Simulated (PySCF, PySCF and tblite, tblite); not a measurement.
# C5H7FO3: a path driven as a shift of bonds, and NMR exchange, part 2 of 2

PySCF and tblite. Atoms count from 0. Earlier steps stand in the parts before.

## 10. Shieldings, saddle of leg 1: PBE0/pcSseg-1

Job settings and geometry (Å):

```
{"job": {"kind": "nmr", "xc": "PBE0", "basis": "pcSseg-1", "pop": false}, "charge": 0, "multiplicity": 1}
O      2.252718     0.481000    -0.920762
C      1.824112     0.582447     0.262601
O      2.718771     1.009297     1.032374
C      0.408534     0.224694     0.644806
F      0.350582     0.122381     2.030105
C     -0.079982    -1.106364     0.030856
C     -1.322569    -0.689306    -0.762698
C     -1.687568     0.645444    -0.114018
O     -0.431936     1.230082     0.225213
H      3.272828     0.952752    -0.191761
H     -0.323363    -1.787955     0.845198
H      0.686344    -1.554644    -0.597010
H     -1.066164    -0.534939    -1.810356
H     -2.126579    -1.417033    -0.692810
H     -2.281420     0.498239     0.796021
H     -2.194307     1.343905    -0.777759
```

Output:

```text
coarse grid: 14120 points
cycle   1  E = -519.2806345501  dE =  1.699e+00  |g| = 1.143e+00  |ddm| = 3.614e+00
cycle   2  E = -518.9384985994  dE =  3.421e-01  |g| = 1.835e+00  |ddm| = 1.759e+00
cycle   3  E = -519.5114439760  dE = -5.729e-01  |g| = 1.233e-01  |ddm| = 1.132e+00
cycle   4  E = -519.5135501173  dE = -2.106e-03  |g| = 8.228e-02  |ddm| = 1.460e-01
cycle   5  E = -519.5145324284  dE = -9.823e-04  |g| = 4.125e-02  |ddm| = 6.709e-02
cycle   6  E = -519.5148414024  dE = -3.090e-04  |g| = 6.793e-03  |ddm| = 2.778e-02
cycle   7  E = -519.5148494945  dE = -8.092e-06  |g| = 2.031e-03  |ddm| = 5.011e-03
final grid: 138872 points
cycle   8  E = -519.6084486403  dE = -3.451e-05  |g| = 1.465e-02  |ddm| = 3.020e-02
cycle   9  E = -519.6084002283  dE =  4.841e-05  |g| = 2.218e-02  |ddm| = 2.189e-02
cycle  10  E = -519.6084872416  dE = -8.701e-05  |g| = 1.319e-03  |ddm| = 1.327e-02
cycle  11  E = -519.6084876065  dE = -3.648e-07  |g| = 2.598e-04  |ddm| = 1.092e-03
cycle  12  E = -519.6084876183  dE = -1.180e-08  |g| = 1.336e-04  |ddm| = 2.681e-04
cycle  13  E = -519.6084876207  dE = -2.424e-09  |g| = 6.546e-05  |ddm| = 1.101e-04
cycle  14  E = -519.6084876214  dE = -7.304e-10  |g| = 1.853e-05  |ddm| = 4.736e-05
converged SCF energy = -519.6084876214

GIAO shielding tensors (ppm)
atom      isotropic    diamagn.    paramagn.     s11        s22        s33       span
  0 O      -58.277     396.127    -454.404   -189.070    -46.033     60.272    249.341
  1 C       -4.563     247.207    -251.770    -68.146    -41.744     96.201    164.347
  2 O      -77.045     396.971    -474.016   -215.944    -37.927     22.737    238.682
  3 C       66.622     240.546    -173.923     33.270     74.858     91.738     58.469
  4 F      291.192     473.914    -182.722    215.264    291.932    366.380    151.116
  5 C      143.022     251.123    -108.101    114.353    137.404    177.308     62.955
  6 C      156.763     249.625     -92.862    127.618    167.912    174.760     47.142
  7 C      112.063     245.354    -133.291     63.359    107.425    165.404    102.045
  8 O      199.746     397.564    -197.818    134.141    186.037    279.061    144.920
  9 H       10.595      23.657     -13.062     -2.584     13.284     21.086     23.670
 10 H       29.188      30.598      -1.410     24.589     28.213     34.762     10.173
 11 H       28.796      30.839      -2.043     25.085     27.628     33.674      8.589
 12 H       29.487      30.310      -0.823     24.813     27.215     36.434     11.621
 13 H       29.680      29.133       0.547     25.408     26.686     36.947     11.539
 14 H       27.327      28.996      -1.669     22.515     25.909     33.556     11.041
 15 H       27.206      28.436      -1.229     22.751     25.725     33.143     10.392
```

It took 31 s on 1 thread of Arm Neoverse V1, shared host; peak memory 0.87 GiB.

This run: HOMO -8.67 eV, LUMO -0.59 eV; dipole 3.54 D.

Orbitals, density, ELF and potential are computed afterwards from the orbital file.

Frontier orbitals at PBE0/pcSseg-1, with the share of their density that lies nearest to each atom:

```
orbital  energy (eV)                              lies on
   HOMO        -8.67  O0, O2, O8 about 26 % each; H14 7 %
   LUMO        -0.59      C1 46 %; O0, O2 about 17 % each
```

ELF in a plane through or near 6 of the atoms.

Values, 10 rows by 14 columns:
```
0.00 0.00 0.00 0.00 0.00 0.00 0.00 0.00 0.00 0.00 0.00 0.00 0.00 0.00
0.00 0.00 0.00 0.00 0.00 0.00 0.00 0.00 0.00 0.00 0.00 0.00 0.00 0.00
0.00 0.00 0.00 0.03 0.03 0.00 0.33 0.60 0.03 0.07 0.02 0.00 0.00 0.00
0.00 0.00 0.12 0.61 0.43 0.03 0.47 0.74 0.39 0.69 0.13 0.00 0.00 0.00
0.00 0.00 0.38 0.84 0.80 0.64 0.46 0.67 0.32 0.44 0.07 0.00 0.00 0.00
0.00 0.00 0.26 0.37 0.39 0.48 0.40 0.42 0.54 0.66 0.71 0.06 0.00 0.00
0.00 0.00 0.00 0.02 0.21 0.11 0.53 0.67 0.73 0.95 1.00 0.37 0.00 0.00
0.00 0.00 0.00 0.00 0.03 0.01 0.99 0.92 0.07 0.29 0.68 0.01 0.00 0.00
0.00 0.00 0.00 0.00 0.00 0.00 0.21 0.12 0.00 0.00 0.00 0.00 0.00 0.00
0.00 0.00 0.00 0.00 0.00 0.00 0.00 0.00 0.00 0.00 0.00 0.00 0.00 0.00
```
The map spans 11.9 Å across and 8.8 Å up, centred on the molecule. Atoms in the plane (x, y in Å): C1 (-1.9, 0.2), C6 (1.5, -0.6), C7 (1.5, 0.9), O8 (0.1, 1.3), H11 (-0.3, -1.8), H13 (2.4, -1.0).

On the surface of density 0.002 e/bohr³ the electrostatic potential runs from -1.50 V near O2 to 1.48 V near H9.

## 11. Shieldings, end: PBE0/pcSseg-1

Job settings and geometry (Å):

```
{"job": {"kind": "nmr", "xc": "PBE0", "basis": "pcSseg-1", "pop": false}, "charge": 0, "multiplicity": 1}
O      2.058830     0.821525    -0.904843
C      1.872958     0.547783     0.384770
O      2.749146     0.511087     1.195789
C      0.395319     0.238405     0.654325
F      0.234227     0.160316     2.033000
C     -0.064723    -1.102676     0.034066
C     -1.240931    -0.688853    -0.855515
C     -1.638161     0.660510    -0.256262
O     -0.405179     1.240032     0.158619
H      2.990245     1.040632    -1.074087
H     -0.376759    -1.760094     0.844878
H      0.736551    -1.582744    -0.522871
H     -0.907846    -0.552793    -1.883978
H     -2.055180    -1.408217    -0.833024
H     -2.296680     0.531866     0.611402
H     -2.092856     1.349426    -0.966345
```

Output:

```text
coarse grid: 14120 points
cycle   1  E = -519.3340903067  dE =  1.647e+00  |g| = 1.147e+00  |ddm| = 3.606e+00
cycle   2  E = -518.8533178847  dE =  4.808e-01  |g| = 2.020e+00  |ddm| = 2.114e+00
cycle   3  E = -519.5514301452  dE = -6.981e-01  |g| = 3.231e-01  |ddm| = 1.503e+00
cycle   4  E = -519.5688206868  dE = -1.739e-02  |g| = 1.123e-01  |ddm| = 2.684e-01
cycle   5  E = -519.5708683291  dE = -2.048e-03  |g| = 2.459e-02  |ddm| = 7.699e-02
cycle   6  E = -519.5709941394  dE = -1.258e-04  |g| = 6.225e-03  |ddm| = 2.328e-02
cycle   7  E = -519.5710014697  dE = -7.330e-06  |g| = 1.580e-03  |ddm| = 5.100e-03
final grid: 138872 points
cycle   8  E = -519.6633735980  dE = -2.763e-05  |g| = 1.613e-02  |ddm| = 3.031e-02
cycle   9  E = -519.6632981571  dE =  7.544e-05  |g| = 2.617e-02  |ddm| = 2.599e-02
cycle  10  E = -519.6634189826  dE = -1.208e-04  |g| = 3.111e-03  |ddm| = 1.690e-02
cycle  11  E = -519.6634207511  dE = -1.769e-06  |g| = 4.515e-04  |ddm| = 2.029e-03
cycle  12  E = -519.6634207803  dE = -2.922e-08  |g| = 2.016e-04  |ddm| = 4.698e-04
cycle  13  E = -519.6634207887  dE = -8.397e-09  |g| = 3.358e-05  |ddm| = 1.747e-04
cycle  14  E = -519.6634207889  dE = -1.605e-10  |g| = 1.489e-05  |ddm| = 2.996e-05
converged SCF energy = -519.6634207889

GIAO shielding tensors (ppm)
atom      isotropic    diamagn.    paramagn.     s11        s22        s33       span
  0 O      135.981     392.484    -256.503     -7.260    167.050    248.153    255.412
  1 C       14.862     249.314    -234.452    -90.803     61.844     73.545    164.348
  2 O     -104.394     397.455    -501.849   -350.908   -254.249    291.974    642.882
  3 C       66.325     242.500    -176.175     35.751     69.255     93.969     58.218
  4 F      295.629     474.345    -178.716    210.989    303.935    371.963    160.974
  5 C      143.669     250.603    -106.933    113.288    141.634    176.086     62.798
  6 C      157.282     249.364     -92.082    129.483    167.746    174.616     45.134
  7 C      112.934     245.036    -132.102     65.678    107.931    165.194     99.516
  8 O      204.596     397.423    -192.827    137.798    190.882    285.107    147.310
  9 H       25.591      28.783      -3.192     20.057     22.312     34.405     14.348
 10 H       29.240      30.600      -1.360     24.445     28.350     34.927     10.482
 11 H       29.288      30.710      -1.422     25.885     28.120     33.859      7.974
 12 H       29.620      30.127      -0.507     25.136     27.164     36.560     11.424
 13 H       29.736      29.077       0.659     25.429     26.734     37.044     11.615
 14 H       27.421      29.014      -1.593     22.673     25.868     33.723     11.050
 15 H       27.278      28.407      -1.129     22.869     25.689     33.274     10.405
```

Run time: 24 s. Hardware: 1 thread of Arm Neoverse V1, shared host; peak memory 0.87 GiB.

Key values: HOMO -8.10 eV, LUMO -0.06 eV; dipole 4.14 D.

## 12. Kinetics and line shapes

Job settings and geometry (Å):

```
{"job": {"smiles": "O=C(O)C1(F)CCCO1", "charge": 0, "mult": 1, "motion": "shift", "what": "1,3-shift across a carboxyl group", "atoms": [9, 2, 0], "drives": [{"terms": [["d", [9, 2], 1], ["d", [9, 0], -1]], "neg": true, "n": 14}], "study": "path", "level": {"kind": "nmr", "xc": "PBE0", "basis": "pcSseg-1"}, "fields": [80, 100, 600], "first": 4, "seed": 422, "refine": {"xc": "PBE0", "basis": "def2-SVP"}, "kind": "path"}, "charge": 0, "multiplicity": 1}
O      2.412930    -0.105896    -0.966107
C      1.900076     0.435862    -0.026529
O      2.470880     1.375158     0.700789
C      0.465726     0.132886     0.446865
F      0.493999     0.045855     1.840156
C     -0.130040    -1.165346    -0.121760
C     -1.409226    -0.692231    -0.821470
C     -1.646776     0.673284    -0.174383
O     -0.339811     1.184995     0.071570
H      3.363518     1.580413     0.374828
H     -0.341110    -1.843757     0.703622
H      0.574576    -1.635060    -0.804680
H     -1.234280    -0.572683    -1.890214
H     -2.244978    -1.370108    -0.669979
H     -2.186479     0.574650     0.775250
H     -2.156603     1.390923    -0.815412
```

Output:

```text
stationary points (kcal/mol above the start)
  n  kind          group   xTB      DFT    lowest mode
  0  minimum      C1       0.00     0.00      36.7
  1  saddle       C1      35.47    35.16   -1769.8
  2  minimum      C1       0.96     0.68      30.9

GFN2-xTB energies: T/K, barrier G, reaction G (kcal/mol), k forward, k back (1/s)
 150.00    32.24     0.86   3.34e-35   5.91e-34
 200.00    32.20     0.85   2.74e-23   2.32e-22
 250.00    32.16     0.84   3.98e-16   2.16e-15
 298.15    32.14     0.83   1.71e-11   6.96e-11
 350.00    32.13     0.82   6.29e-08   2.06e-07
 400.00    32.13     0.82   2.31e-05   6.45e-05
 500.00    32.17     0.80     0.0908      0.203

PBE0/pcSseg-1 + D3(BJ) energies: T/K, barrier G, reaction G (kcal/mol), k forward, k back (1/s)
 150.00    31.93     0.58   9.36e-35   6.46e-34
 200.00    31.89     0.57   5.93e-23   2.47e-22
 250.00    31.86     0.56   7.38e-16   2.28e-15
 298.15    31.84     0.55   2.87e-11   7.27e-11
 350.00    31.83     0.54   9.78e-08   2.14e-07
 400.00    31.83     0.53    3.4e-05   6.66e-05
 500.00    31.86     0.52      0.124      0.208
```

Barriers by level (kcal/mol; entropies in cal/(mol K)). Zero-point and thermal terms come from xTB in every row. ΔG‡ leaves symmetry out; the rate counts one path; effective ΔG‡, where given, is the barrier that would give that rate by Eyring's equation alone:

```csv
level,ΔE‡,with zero-point,ΔH‡,ΔS‡,ΔG‡ (298 K),ΔE of reaction,k at 298 K (1/s),effective ΔG‡
GFN2-xTB,35.47,32.36,32.27,0.4,32.14,0.96,1.7e-11,32.14
PBE0/pcSseg-1 + D3(BJ),35.16,32.05,31.96,0.4,31.84,0.68,2.9e-11,31.84
```

Sites that the driver pairs across this motion, and where their lines would merge (no couplings; faster rotations or exchange between molecules can average them sooner):

```
nucleus        sites: shielding (ppm)  proton frequency (MHz)  spread (Hz)  coalescence (K)  lines at 298 K
    17O   O2: 135.6; O2 (end): -104.4                     600        19528        above 800               –
    17O    O0: -85.2; O0 (end): 136.0                     600        17999              798               –
    19F    F4: 292.2; F4 (end): 295.6                     600         1948              720               –
    13C    C5: 148.2; C5 (end): 143.7                     600          689              688               –
     1H  H11: 28.35; H11 (end): 29.29                     600          562              682               –
    13C      C3: 62.7; C3 (end): 66.3                     600          541              680               –
     1H    H9: 25.24; H9 (end): 25.59                     600          210              654               –
    17O    O8: 202.8; O8 (end): 204.6                     600          144              644               –
```

Rows that set an atom against itself at the end compare its shielding in the two forms.

Lines of quadrupolar nuclei are broad, so their coalescence could hardly be seen.

## 13. Summary of results

This closing draws on all 2 parts.

| quantity | value |
| --- | --- |
| barrier (PBE0/pcSseg-1 + D3(BJ)) | ΔE‡ 35.2, ΔG‡(298 K) 31.8 kcal/mol |
| barrier (GFN2-xTB) | ΔE‡ 35.5 kcal/mol |
| rate at 298 K | 2.9e-11 s⁻¹ |
| end of the path | 0.7 kcal/mol from the start |
| stages that failed or stayed incomplete | 1 |

**Reading.** The barrier is 35.2 kcal/mol at the DFT level (xTB: 35.5); with thermal terms and the count of paths the DFT value gives a rate of 2.9e-11 s⁻¹ at 298 K. An error of 1.4 kcal/mol changes that rate tenfold. The moving atom is hydrogen and the barrier is narrow, so tunnelling, which is left out, should speed the exchange. The DFT refinement failed, so xTB geometries stand.
